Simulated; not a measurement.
# HfC5: a trial structure relaxed, part 3 of 3

Aim: relax a trial structure of HfC5 and see where it ends.

DFT PBE, scalar-relativistic, plane waves, PAW. Earlier steps stand in the parts before.

### 4 Coarse relaxation, continued

The end of the coarse run is made exact in the group found at a tolerance of 0.06 Å and reduced to its primitive cell.

Contents of input.yaml:

```yaml
crystal:
  lattice:
    - [0.0, 3.0615498078, 3.0615498078]
    - [3.0615498078, 0.0, 3.0615498078]
    - [3.0615498078, 3.0615498078, 0.0]
  atoms:
    - { symbol: Hf, position: [0.25, 0.25, 0.25] }
    - { symbol: C, position: [0.0, 0.0, 0.0] }
    - { symbol: C, position: [0.5915408786, 0.2253773641, 0.5915408786] }
    - { symbol: C, position: [0.5915408786, 0.5915408786, 0.5915408786] }
    - { symbol: C, position: [0.2253773641, 0.5915408786, 0.5915408786] }
    - { symbol: C, position: [0.5915408786, 0.5915408786, 0.2253773641] }
basis:
  ecutwfc: 420
kpoints:
  mp_grid: { grid: [6, 6, 6] }
hamiltonian:
  xc: pbe
scf:
  occupations: { method: gaussian, width: 0.1 }
  lower_state_search: "off"
output:
  forces: true
  stress: true
  eigenvalues: true
relax:
  adjacent_minimum: "off"
  f_tol: 0.04
  max_steps: 70
  cell: { stress_tol: 0.4 }
```

Started as:

```console
> dft run input.yaml --threads 1 --pin off --max-ram 2560MiB --backend cpu --events-out ev --progress --plain --runs-dir out
```

Log, shortened:

```text
[...]
relax step   3: F+E_penalty+E_count = -16962.31863549 eV  Δ(F+E_penalty+E_count) = +1.052e-3 eV  max|allowed force component| = 1.821e-3 eV/Å  Δτ_max = 0.0000 Å  P = +0.322 GPa  Ω = 57.034 Å³  stress off target by 3.22e-1 GPa  SCF on the basis re-selected at this cell (its energy is not [...]
SCF converged after 6 iterations
Free energy (F): -16962.318635 eV
[...]
E sigma→0 (E₀):  -16962.306869 eV
[...]
    - { symbol: C, position: [-1.27154032370833e-17, -1.2727207739601635e-17, -1.2715403237083302e-17] }
    - { symbol: C, position: [0.5917498581216664, 0.2247504256350008, 0.5917498581216665] }
    - { symbol: C, position: [0.5917498581216664, 0.5917498581216664, 0.5917498581216664] }
    - { symbol: C, position: [0.2247504256350008, 0.5917498581216664, 0.5917498581216665] }
    - { symbol: C, position: [0.5917498581216664, 0.5917498581216664, 0.2247504256350008] }
```

Wall time 10 s (1 thread of AMD EPYC 7R43 (Zen 3), shared host); peak memory 0.4 GiB.

### 5 Final relaxation

The end of the coarse run is made exact in the group found at a tolerance of 0.06 Å and reduced to its primitive cell.

Contents of input.yaml:

```yaml
crystal:
  lattice:
    - [0.0, 3.0551585147, 3.0551585147]
    - [3.0551585147, 0.0, 3.0551585147]
    - [3.0551585147, 3.0551585147, 0.0]
  atoms:
    - { symbol: Hf, position: [0.75, 0.75, 0.75] }
    - { symbol: C, position: [0.0, 0.0, 0.0] }
    - { symbol: C, position: [0.7752495744, 0.4082501419, 0.4082501419] }
    - { symbol: C, position: [0.4082501419, 0.7752495744, 0.4082501419] }
    - { symbol: C, position: [0.4082501419, 0.4082501419, 0.7752495744] }
    - { symbol: C, position: [0.4082501419, 0.4082501419, 0.4082501419] }
basis:
  ecutwfc: 420
kpoints:
  mp_grid: { grid: [10, 10, 10] }
hamiltonian:
  xc: pbe
scf:
  occupations: { method: gaussian, width: 0.1 }
output:
  forces: true
  stress: true
  eigenvalues: true
relax:
  adjacent_minimum: "off"
  f_tol: 0.01
  max_steps: 80
  cell: { stress_tol: 0.05 }
```

Started as:

```console
> dft run input.yaml --threads 1 --pin off --max-ram 2560MiB --backend cpu --events-out ev --progress --plain --runs-dir out
```

Log:

```text
Warning: RAYON_NUM_THREADS=1 ignored (pool sized by the plan → 1); use --threads N
[... 9 set-up lines as earlier in the session ...]
Crystal: 6 atoms, lattice volume = 57.034 Å³
Basis set: ecut = 420 eV, 1139 PW (Γ), exchange–correlation on 60×60×60 points (8 copies of the dense FFT grid, shifted against one another)
Bands: 29, of which v1, the nominal top of the filled ones, is band 23 counted from 1 (22 counted from 0)
[... 1 set-up line as earlier in the session ...]
Space group: F-43m (ITA 216), of the structure as read, at distance tolerance 3.8e-5 Å
k-points: 47 of 1000 (time reversal used)
[... 8 set-up lines as earlier in the session ...]
SCF iter   1: F=—  HF=-16962.387729 eV  |F-HF|=—  |Δ(HF+E_count)|=         —  Δρ=1.73e-2  dr2=2.93e-1  ethr=1.77e-3  ⟨swp⟩=4.3  Hψ=5305  notcnv=0
preconditioner: auto → Kerker (q_TF=auto, 2.632 Å⁻¹)  [metal: Δε(μ)=0.072 eV  Ē_g=14.753 eV  σ=0.100 eV  W_gap=0.37  n_scr=14 (ndim 8)  ℏωp=32.6 eV  f_vac=0.000  D(μ)=2.28/eV (n_scr^D=14)]
SCF iter   2: F=—  HF=-16962.336843 eV  |F-HF|=—  |Δ(HF+E_count)|=   5.09e-2  Δρ=6.68e-3  dr2=3.27e-2  ethr=6.38e-4  ⟨swp⟩=1.9  Hψ=1848  notcnv=0  defer=4
SCF iter   3: F=—  HF=-16962.331537 eV  |F-HF|=—  |Δ(HF+E_count)|=   5.31e-3  Δρ=2.84e-3  dr2=4.48e-3  ethr=7.11e-5  ⟨swp⟩=2.3  Hψ=2241  notcnv=0  defer=4
SCF iter   4: F=—  HF=-16962.331488 eV  |F-HF|=—  |Δ(HF+E_count)|=   4.92e-5  Δρ=1.25e-3  dr2=6.06e-4  ethr=9.74e-6  ⟨swp⟩=2.0  Hψ=2384  notcnv=0  defer=4
SCF iter   5: F=—  HF=-16962.331272 eV  |F-HF|=—  |Δ(HF+E_count)|=   2.16e-4  Δρ=3.93e-4  dr2=1.04e-4  ethr=1.32e-6  ⟨swp⟩=2.9  Hψ=2674  notcnv=0  defer=4
SCF iter   6: F=—  HF=-16962.331269 eV  |F-HF|=—  |Δ(HF+E_count)|=   3.41e-6  Δρ=9.18e-5  dr2=6.94e-6  ethr=2.25e-7  ⟨swp⟩=2.0  Hψ=2177  notcnv=0  defer=4
SCF iter   7: F=—  HF=-16962.331263 eV  |F-HF|=—  |Δ(HF+E_count)|=   6.07e-6  Δρ=3.51e-5  dr2=1.21e-6  ethr=1.51e-8  ⟨swp⟩=2.0  Hψ=2348  notcnv=0  defer=15
SCF iter   8: F=-16962.331263 eV  HF=-16962.331263 eV  |F-HF|=1.61e-8  |Δ(HF+E_count)|=   7.84e-8  Δρ=7.74e-6  dr2=4.05e-8  ethr=2.17e-10  ⟨swp⟩=6.3  Hψ=6360  notcnv=0
SCF 1 converged in 8 iterations: F = -16962.331263 eV  dr2 = 4.05e-8
relax step   1: F+E_penalty+E_count = -16962.33126261 eV  Δ(F+E_penalty+E_count) = +0.000e0 eV  max|allowed force component| = 4.164e-2 eV/Å  Δτ_max = 0.0000 Å  P = +0.499 GPa  Ω = 57.034 Å³  (8 SCF iters, dr2 threshold 1.00e-7 eV, accepted)
Crystal: 6 atoms, lattice volume = 57.179 Å³
[... 2 set-up lines as earlier in the session ...]
iter 1 solved again at ethr=1.06e-7 eV; its pass at ethr=3.10e-3 eV (dr2=4.87e-5 eV) is discarded
SCF iter   1: F=—  HF=-16962.331038 eV  |F-HF|=—  |Δ(HF+E_count)|=         —  Δρ=1.95e-4  dr2=3.89e-5  ethr=1.06e-7  ⟨swp⟩=2.0  Hψ=6863  notcnv=0
preconditioner: auto → Kerker (q_TF=auto, 2.631 Å⁻¹)  [metal: Δε(μ)=0.029 eV  Ē_g=14.780 eV  σ=0.100 eV  W_gap=0.16  n_scr=14 (ndim 8)  ℏωp=32.6 eV  f_vac=0.000  D(μ)=2.30/eV (n_scr^D=14)]
SCF iter   2: F=—  HF=-16962.331035 eV  |F-HF|=—  |Δ(HF+E_count)|=   2.73e-6  Δρ=1.24e-4  dr2=1.67e-5  ethr=8.45e-8  ⟨swp⟩=1.0  Hψ=1363  notcnv=0
SCF iter   3: F=—  HF=-16962.331031 eV  |F-HF|=—  |Δ(HF+E_count)|=   4.46e-6  Δρ=2.93e-5  dr2=6.12e-7  ethr=3.62e-8  ⟨swp⟩=2.1  Hψ=1995  notcnv=0
iter 4 did not close the SCF: its close was put off for the readings that it lacked (scf_convergence_deferred on its scf_iter line)
SCF iter   4: F=-16962.331031 eV  HF=-16962.331031 eV  |F-HF|=4.77e-8  |Δ(HF+E_count)|=   3.16e-7  Δρ=1.84e-5  dr2=1.77e-7  ethr=1.33e-9  ⟨swp⟩=2.1  Hψ=2413  notcnv=0
iter 5 did not close the SCF: its close was put off for the readings that it lacked (scf_convergence_deferred on its scf_iter line)
SCF iter   5: F=-16962.331031 eV  HF=-16962.331031 eV  |F-HF|=8.50e-9  |Δ(HF+E_count)|=   8.47e-8  Δρ=4.15e-6  dr2=1.14e-8  ethr=3.84e-10  ⟨swp⟩=2.0  Hψ=2410  notcnv=0
SCF iter   6: F=-16962.331031 eV  HF=-16962.331031 eV  |F-HF|=8.11e-10  |Δ(HF+E_count)|=   2.09e-9  Δρ=1.23e-6  dr2=1.28e-9  ethr=2.48e-11  ⟨swp⟩=1.3  Hψ=3763  notcnv=0
SCF 2 converged in 6 iterations: F = -16962.331031 eV  dr2 = 1.28e-9
relax step   2: F+E_penalty+E_count = -16962.33103059 eV  Δ(F+E_penalty+E_count) = +2.320e-4 eV  max|allowed force component| = 3.051e-2 eV/Å  Δτ_max = 0.0003 Å  P = +0.072 GPa  Ω = 57.179 Å³  energy of the carried Pulay correction = -4.153e-4 eV  (6 SCF iters, dr2 threshold 6.00e-7 eV, accepted)
Crystal: 6 atoms, lattice volume = 57.146 Å³
iter 1 solved again at ethr=4.11e-7 eV; its pass at ethr=3.10e-3 eV (dr2=1.89e-4 eV) is discarded
SCF iter   1: F=—  HF=-16962.331280 eV  |F-HF|=—  |Δ(HF+E_count)|=         —  Δρ=4.41e-4  dr2=1.98e-4  ethr=4.11e-7  ⟨swp⟩=1.6  Hψ=5736  notcnv=0
preconditioner: auto → Kerker (q_TF=auto, 2.631 Å⁻¹)  [metal: Δε(μ)=0.028 eV  Ē_g=14.779 eV  σ=0.100 eV  W_gap=0.16  n_scr=14 (ndim 8)  ℏωp=32.6 eV  f_vac=0.000  D(μ)=2.28/eV (n_scr^D=14)]
SCF iter   2: F=—  HF=-16962.331254 eV  |F-HF|=—  |Δ(HF+E_count)|=   2.62e-5  Δρ=2.38e-4  dr2=6.24e-5  ethr=4.11e-7  ⟨swp⟩=1.0  Hψ=1363  notcnv=0
SCF iter   3: F=—  HF=-16962.331241 eV  |F-HF|=—  |Δ(HF+E_count)|=   1.24e-5  Δρ=3.30e-5  dr2=1.01e-6  ethr=1.36e-7  ⟨swp⟩=2.2  Hψ=1889  notcnv=0
SCF iter   4: F=—  HF=-16962.331242 eV  |F-HF|=—  |Δ(HF+E_count)|=   6.41e-7  Δρ=2.07e-5  dr2=1.86e-7  ethr=2.19e-9  ⟨swp⟩=2.1  Hψ=2433  notcnv=0
iter 5 did not close the SCF: its close was put off for the readings that it lacked (scf_convergence_deferred on its scf_iter line)
SCF iter   5: F=-16962.331242 eV  HF=-16962.331242 eV  |F-HF|=1.94e-9  |Δ(HF+E_count)|=   2.02e-8  Δρ=5.59e-6  dr2=1.04e-8  ethr=4.04e-10  ⟨swp⟩=2.0  Hψ=2246  notcnv=0
SCF iter   6: F=-16962.331242 eV  HF=-16962.331242 eV  |F-HF|=2.44e-10  |Δ(HF+E_count)|=  5.06e-10  Δρ=1.08e-6  dr2=9.93e-10  ethr=2.26e-11  ⟨swp⟩=2.0  Hψ=4204  notcnv=0
SCF 3 converged in 6 iterations: F = -16962.331242 eV  dr2 = 9.93e-10
relax step   3: F+E_penalty+E_count = -16962.33124197 eV  Δ(F+E_penalty+E_count) = -2.114e-4 eV  max|allowed force component| = 1.205e-3 eV/Å  Δτ_max = 0.0011 Å  P = +0.003 GPa  Ω = 57.146 Å³  energy of the carried Pulay correction = -3.224e-4 eV  (6 SCF iters, dr2 threshold 5.82e-8 eV, accepted)
[... 1 set-up line as earlier in the session ...]
iter 1 solved again at ethr=7.83e-8 eV; its pass at ethr=3.10e-3 eV (dr2=3.60e-5 eV) is discarded
SCF iter   1: F=—  HF=-16962.331560 eV  |F-HF|=—  |Δ(HF+E_count)|=         —  Δρ=1.03e-5  dr2=9.81e-9  ethr=7.83e-8  ⟨swp⟩=3.4  Hψ=8789  notcnv=0
eigensolver tolerance schedule: the retry pair's looser diagonalisation over-reported the residual by 3672.32 of it (diagonalisation noise at 0.10 of the residual, at the tolerance the schedule requests for it); recorded, not acted on — ethr = c·dr2/N_el stays at c = 1.0e-1
preconditioner: auto → Kerker (q_TF=auto, 2.631 Å⁻¹)  [metal: Δε(μ)=0.026 eV  Ē_g=14.779 eV  σ=0.100 eV  W_gap=0.15  n_scr=14 (ndim 8)  ℏωp=32.6 eV  f_vac=0.000  D(μ)=2.28/eV (n_scr^D=14)]
SCF iter   2: F=—  HF=-16962.331565 eV  |F-HF|=—  |Δ(HF+E_count)|=   5.25e-6  Δρ=5.67e-6  dr2=3.55e-9  ethr=2.13e-11  ⟨swp⟩=2.9  Hψ=2687  notcnv=0
SCF iter   3: F=—  HF=-16962.331565 eV  |F-HF|=—  |Δ(HF+E_count)|=   5.05e-9  Δρ=2.55e-6  dr2=7.93e-10  ethr=7.71e-12  ⟨swp⟩=2.5  Hψ=2468  notcnv=0
SCF iter   4: F=—  HF=-16962.331565 eV  |F-HF|=—  |Δ(HF+E_count)|=   1.18e-9  Δρ=2.81e-7  dr2=7.54e-11  ethr=1.72e-12  ⟨swp⟩=2.0  Hψ=2230  notcnv=0
iter 5 did not close the SCF: its close was put off for the readings that it lacked (scf_convergence_deferred on its scf_iter line)
SCF iter   5: F=-16962.331565 eV  HF=-16962.331565 eV  |F-HF|=0.00e0  |Δ(HF+E_count)|=  7.28e-12  Δρ=9.81e-8  dr2=9.95e-12  ethr=1.00e-12  ⟨swp⟩=1.0  Hψ=1363  notcnv=0
iter 6 did not close the SCF: its close was put off for the readings that it lacked (scf_convergence_deferred on its scf_iter line)
SCF iter   6: F=-16962.331565 eV  HF=-16962.331565 eV  |F-HF|=3.64e-12  |Δ(HF+E_count)|=  3.64e-12  Δρ=3.31e-8  dr2=1.03e-12  ethr=1.00e-12  ⟨swp⟩=1.0  Hψ=1363  notcnv=0
iter 7 did not close the SCF: its close was put off for the readings that it lacked (scf_convergence_deferred on its scf_iter line)
SCF iter   7: F=-16962.331565 eV  HF=-16962.331565 eV  |F-HF|=0.00e0  |Δ(HF+E_count)|=    0.00e0  Δρ=6.59e-9  dr2=3.38e-14  ethr=1.00e-12  ⟨swp⟩=1.0  Hψ=1363  notcnv=0
iter 8 did not close the SCF: its close was put off for the readings that it lacked (scf_convergence_deferred on its scf_iter line)
SCF iter   8: F=-16962.331565 eV  HF=-16962.331565 eV  |F-HF|=3.64e-12  |Δ(HF+E_count)|=  3.64e-12  Δρ=2.00e-9  dr2=3.07e-15  ethr=1.00e-12  ⟨swp⟩=1.0  Hψ=1363  notcnv=0
SCF iter   9: F=-16962.331565 eV  HF=-16962.331565 eV  |F-HF|=3.64e-12  |Δ(HF+E_count)|=  3.64e-12  Δρ=6.86e-10  dr2=2.22e-16  ethr=1.00e-12  ⟨swp⟩=1.3  Hψ=2934  notcnv=0
SCF 4 converged in 9 iterations: F = -16962.331565 eV  dr2 = 2.22e-16
relax step   4: F+E_penalty+E_count = -16962.33156549 eV  Δ(F+E_penalty+E_count) = -3.235e-4 eV  max|allowed force component| = 1.264e-3 eV/Å  Δτ_max = 0.0000 Å  P = +0.013 GPa  Ω = 57.146 Å³  stress off target by 1.26e-2 GPa  SCF on the basis re-selected at this cell (its energy is not comparable with the rows above)  (9 SCF iters)
basis re-selected at this cell: Δ(F+E_penalty+E_count) = -3.235e-4 eV, ΔP = +0.009 GPa vs the last step (what re-selecting the basis moved, of the pressure what is left beyond the Pulay correction that the steps carried, after the strain that the cell walked since its last selection, with what the two solves' SCF thresholds leave and, on support functions, any second-order correction that the steps lacked; it is no measure of the basis error at this ecutwfc). This SCF's stress stands 1.26e-2 GPa from its target on what of the cell is left free (relax.cell.stress_tol is 5.00e-2 GPa) and its largest allowed force component is 1.26e-3 eV/Å (relax.f_tol is 1.00e-2 eV/Å): within both
SCF converged after 9 iterations
Free energy (F): -16962.331565 eV
Harris-Foulkes:  -16962.331565 eV  (|F-HF|=3.64e-12)
Internal energy: -16962.320155 eV  (E = F + TS)
E sigma→0 (E₀):  -16962.325860 eV
Entropy (-TS):   -0.011411 eV (-1.902 meV/atom)
Fermi energy:    13.752532 eV
--- Per-component energies (eV) ---
  E_band       = -22.666917
  E_kinetic    = 841.110170
  E_local      = -6463.535349  (includes V_loc(G=0)·N_el)
  E_nonlocal   = -1105.208966
  E_hartree    = 2929.468628
  E_xc         = -534.743817
  E_vxc        = -556.737579  (∫ρ·V_xc dr)
  E_paw        = -7415.709790  (= ΣΔE_a)
  E_vpaw       = 1402.767529  (= ΣTr[D̂ρ^β])
  E_aug_tail   = 0.000021  (compensation charges beyond the density's cutoff)
  E_ewald      = -5213.701052
  E_smearing   = -0.011411  (= −TS)
  E_closure    = 0.000000  (closes the sum)
  Σ components = -16962.331565   (vs F -16962.331565, Δ=0.00e0)
--- Forces (eV/Å), atoms counted from 1 ---
  atom   1  Hf     0.00000000     0.00000000    -0.00000000
  atom   2  C     -0.00000000    -0.00000000     0.00000000
  atom   3  C     -0.00126388     0.00126388     0.00126388
  atom   4  C      0.00126388    -0.00126388     0.00126388
  atom   5  C      0.00126388     0.00126388    -0.00126388
  atom   6  C     -0.00126388    -0.00126388    -0.00126388
  max |Σ_I F_I| component: 4.51e-16 eV/Å
--- Stress (GPa, compression-positive) ---
        0.012596       0.000000      -0.000000
        0.000000       0.012596       0.000000
       -0.000000       0.000000       0.012596
  P = ⅓ Tr σ = 0.0126 GPa (0.126 kbar)
--- Band table (eV; the first three rows and the last of 47) ---
  k-point 0: bands = ["-48.9155", "-17.5621", "-17.5621", "-17.5621", "-7.1823", "1.1038", "1.1102", "1.1102", "1.1102", "1.1325", "1.1325", "1.1325", "2.9859", "3.7217", "3.7217", "3.7217", "9.2747", "9.5151", "9.5151", "10.8438", "10.8438", "10.8438", "12.9290", "12.9290", "12.9290", "19.2698", "19.2698", "19.5381", "19.5381"]
  k-point 1: bands = ["-48.9154", "-17.5689", "-17.5630", "-17.5630", "-7.1538", "1.1058", "1.1106", "1.1107", "1.1107", "1.1313", "1.1313", "1.1325", "2.5757", "3.7400", "3.7400", "4.2401", "8.9943", "9.3326", "9.3326", "10.9262", "11.0530", "11.0530", "13.0084", "13.0551", "13.0551", "18.8443", "18.8443", "19.4628", "19.4743"]
  k-point 2: bands = ["-48.9152", "-17.5866", "-17.5655", "-17.5655", "-7.0797", "1.1050", "1.1114", "1.1114", "1.1172", "1.1288", "1.1288", "1.1327", "2.0933", "3.7853", "3.7853", "4.9938", "8.4536", "9.0434", "9.0434", "10.8272", "11.3592", "11.3592", "13.4579", "13.4579", "13.5142", "18.0141", "18.0141", "19.0485", "19.4263"]
  k-point 46: bands = ["-48.9144", "-17.6232", "-17.5967", "-17.5853", "-6.7970", "1.0763", "1.1090", "1.1204", "1.1226", "1.1246", "1.1256", "1.1342", "2.6787", "2.9604", "3.1352", "4.8184", "8.6690", "9.1001", "10.7152", "11.3003", "11.7943", "12.9679", "13.1795", "13.3904", "14.7084", "15.5588", "16.5421", "17.8554", "18.2022"]
--- Relaxed structure (3 steps of the walk, 3 accepted, 1 SCFs on fresh bases) ---
  F+E_penalty+E_count = -16962.33156549 eV   max|allowed force component| = 1.264e-3 eV/Å   (the final SCF, on the basis selected at the relaxed cell)
  cell:  # Å, volume = 57.1462 Å³
    - [-1.5286116098686767e-34, 3.0571675719790763, 3.0571675719790763]
    - [3.0571675719790763, 7.643058049343385e-35, 3.0571675719790763]
    - [3.0571675719790763, 3.0571675719790763, -1.7833802115134561e-34]
  atoms:
    - { symbol: Hf, position: [0.7499999999999999, 0.7499999999999999, 0.7499999999999999] }
    - { symbol: C, position: [-4.635540494115638e-18, -4.639976443049506e-18, -4.611882099801703e-18] }
    - { symbol: C, position: [0.7754907509845002, 0.4081697496718333, 0.4081697496718333] }
    - { symbol: C, position: [0.4081697496718333, 0.7754907509845002, 0.4081697496718333] }
    - { symbol: C, position: [0.4081697496718333, 0.4081697496718333, 0.7754907509845002] }
    - { symbol: C, position: [0.4081697496718333, 0.4081697496718333, 0.4081697496718333] }
```

Run time: 37 s. Hardware: 1 thread of AMD EPYC 7R43 (Zen 3), shared host; peak memory 0.42 GiB.

Relaxation path:

```csv
step,E - E(step 1) (eV/cell),largest force component (eV/Å),pressure (GPa),volume (Å³)
1,0.0000,0.0416,0.50,57.03
2,0.0002,0.0305,0.07,57.18
3,0.0000,0.0012,0.00,57.15
4,-0.0003,0.0013,0.01,57.15
```

Step 1 is the start. Step 4 repeats the geometry before it on a plane-wave basis chosen anew for that cell, so its energy need not be comparable with the rows above.

Lengths and angles in the start's conventional setting:

|  | before | after | change |
| --- | --- | --- | --- |
| a (Å) | 6.110 | 6.114 | +0.1 % |
| b (Å) | 6.110 | 6.114 | +0.1 % |
| c (Å) | 6.110 | 6.114 | +0.1 % |
| volume (Å³/atom) | 9.51 | 9.52 | +0.2 % |
| shortest distance (Å) | 1.586 | 1.588 | +0.2 % |
| space group (0.01 Å) | F-43m | F-43m | same |

Forces and stress were held to the start's 24 operations: a distortion of lower symmetry was not tested.

### 6 Results

What follows sums up all 3 parts. Changes of volume or cell count from the first structure of part 1.

```
                              quantity                                                                      value
symmetry at the end (tolerance 0.05 Å)                                                space group F-43m (No. 216)
                     conventional cell  a = 6.114 Å, b = 6.114 Å, c = 6.114 Å, α = 90.00°, β = 90.00°, γ = 90.00°
                                volume                                                               9.52 Å³/atom
              energy over the elements                                                              +2.29 eV/atom
                       gap on the mesh                                                               none (metal)
```

What this shows: The space group F-43m (No. 216) is kept, and the volume per atom shrinks by 36.9 % from the first guess. With a positive formation energy it can't be a ground state. No finished test with a distortion of lower symmetry is shown, so the end may be a saddle point. The runs treat Hf without spin-orbit coupling.
